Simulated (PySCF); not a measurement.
# C3H8BP: the cost of one run

The runs use PySCF 2.14.0, with density-fitted response routines of our own; the level of theory stands in each step. All values are computed, except where a source is named. Atoms count from 0, in the outputs and in this text.

## 1. The molecule as given

13 atoms, charge 0, multiplicity 1; geometry from: GFN2-xTB. The atoms were then displaced at random by about 0.01 Å, so the start is not that level's minimum.

Bonds of the start (Å): C0–C1 1.20, C1–C2 1.45, C2–B3 1.60, B3–P4 1.92, C0–H5 1.05, C2–H6 1.10, C2–H7 1.10, B3–H8 1.17, B3–H9 1.23, P4–H10 1.39, P4–H11 1.39, P4–H12 1.39.

## 2. Optimising the geometry at PBE0-D3(BJ)/def2-SVP

What the job is given:

```
{"job": {"xc": "PBE0", "basis": "def2-SVP", "d3": "d3bj", "grid": 1, "shake": 0.01, "kind": "geom"}, "charge": 0, "multiplicity": 1}
C      2.382270     0.475470     0.309490
C      1.494390    -0.336190     0.249130
C      0.395860    -1.284080     0.164950
B     -0.829750    -0.687710    -0.682120
P     -1.168570     1.060120     0.040810
H      3.145410     1.197740     0.351470
H      0.133180    -1.549200     1.195410
H      0.803770    -2.188400    -0.303450
H     -0.637610    -0.493030    -1.815090
H     -1.879370    -1.295490    -0.486530
H     -2.241540     1.834670    -0.371210
H     -0.177850     2.028620    -0.064150
H     -1.414370     1.220600     1.400960
```

Command:

```bash
> OMP_NUM_THREADS=1 python probes_run.py task.json out
```

The driver reads the jobs from task.json and runs them one after another.

Q: Estimate the wall time and peak memory of this first job on 1 thread of Arm Neoverse V1, shared host.

About 31 s, with a peak of 0.46 GiB.
